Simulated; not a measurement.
**Hf3Si2: what a guessed cell relaxes into**

Aim: relax a trial structure of Hf3Si2 and see where it ends.

Computed with an electronic-structure code (DFT PBE, scalar-relativistic, plane waves, PAW, unless a step's input says otherwise).

### Step 1. The structure to begin with

It takes space group Pmmm (No. 47, orthorhombic). The conventional cell has a = 4.026 Å, b = 4.953 Å, c = 5.971 Å, α = 90.00°, β = 90.00°, γ = 90.00°. Hf (site symmetry mmm) is surrounded by 2 Si at 2.01 Å. Hf (site symmetry mmm) is surrounded by 2 Hf at 2.01 Å. Around Si (site symmetry mmm) lie 2 Si at 2.48 Å. Si (site symmetry mmm) is surrounded by 2 Hf at 2.01 Å.

As a file:

```
Hf Si
1.0
     4.02631    0.00000    0.00000
     0.00000    4.95312    0.00000
     0.00000    0.00000    5.97109
Hf Si
3 2
Direct
  0.00000 0.00000 0.50000
  0.50000 0.00000 0.00000
  0.00000 0.00000 0.00000
  0.50000 0.50000 0.50000
  0.50000 0.00000 0.50000
```

Recipe of the guess: species swapped into a database cell of Zr3Cd2 (Pmmm, No. 47), with Hf on the Zr sites and Si on the Cd sites. Lengths come from tabulated atomic sizes and are only a guess.

### Step 2. The guess as it stands, on a coarse mesh

input.yaml

```yaml
crystal:
  lattice:
    - [4.02630665, 0.0, 0.0]
    - [0.0, 4.95311667, 0.0]
    - [0.0, 0.0, 5.97108862]
  atoms:
    - { symbol: Hf, position: [0.0, 0.0, 0.5] }
    - { symbol: Hf, position: [0.5, 0.0, 0.0] }
    - { symbol: Hf, position: [0.0, 0.0, 0.0] }
    - { symbol: Si, position: [0.5, 0.5, 0.5] }
    - { symbol: Si, position: [0.5, 0.0, 0.5] }
basis:
  ecutwfc: 420
kpoints:
  mp_grid: { grid: [4, 4, 4] }
hamiltonian:
  xc: pbe
scf:
  occupations: { method: gaussian, width: 0.1 }
  lower_state_search: "off"
output:
  forces: true
  stress: true
  eigenvalues: true
```

The run is started by

```
$ dft run input.yaml --threads 1 --pin off --max-ram 2560MiB --backend cpu --events-out ev --progress --plain --runs-dir out
```

The program printed, shortened:

```text
[...]
SCF converged after 9 iterations
Free energy (F): -48417.969040 eV
[...]
E sigma→0 (E₀):  -48417.957776 eV
Entropy (-TS):   -0.022529 eV (-4.506 meV/atom)
Fermi energy:    12.570365 eV
[...]
--- Forces (eV/Å), atoms counted from 1 ---
  atom   1  Hf     0.00000000    -0.00000000     0.00000000
  atom   2  Hf    -0.00000000     0.00000000     0.00000000
  atom   3  Hf    -0.00000000     0.00000000     0.00000000
  atom   4  Si     0.00000000    -0.00000000     0.00000000
  atom   5  Si     0.00000000     0.00000000     0.00000000
[...]
--- Stress (GPa, compression-positive) ---
      121.782868      -0.000000      -0.000000
       -0.000000     -11.782446      -0.000000
       -0.000000      -0.000000      -6.239855
  P = ⅓ Tr σ = 34.5869 GPa (345.869 kbar)
--- Band table (eV; the first three rows and the last of 27) ---
[...]
```

It took 11 s on 1 thread of Arm Neoverse V2, shared host; peak memory 0.42 GiB.

The probe gives pressure 34.6 GPa, largest force 0.00 eV/Å, gap on this mesh none (metal). A cheap, loose relaxation comes first.

[end of part 1 of 4]
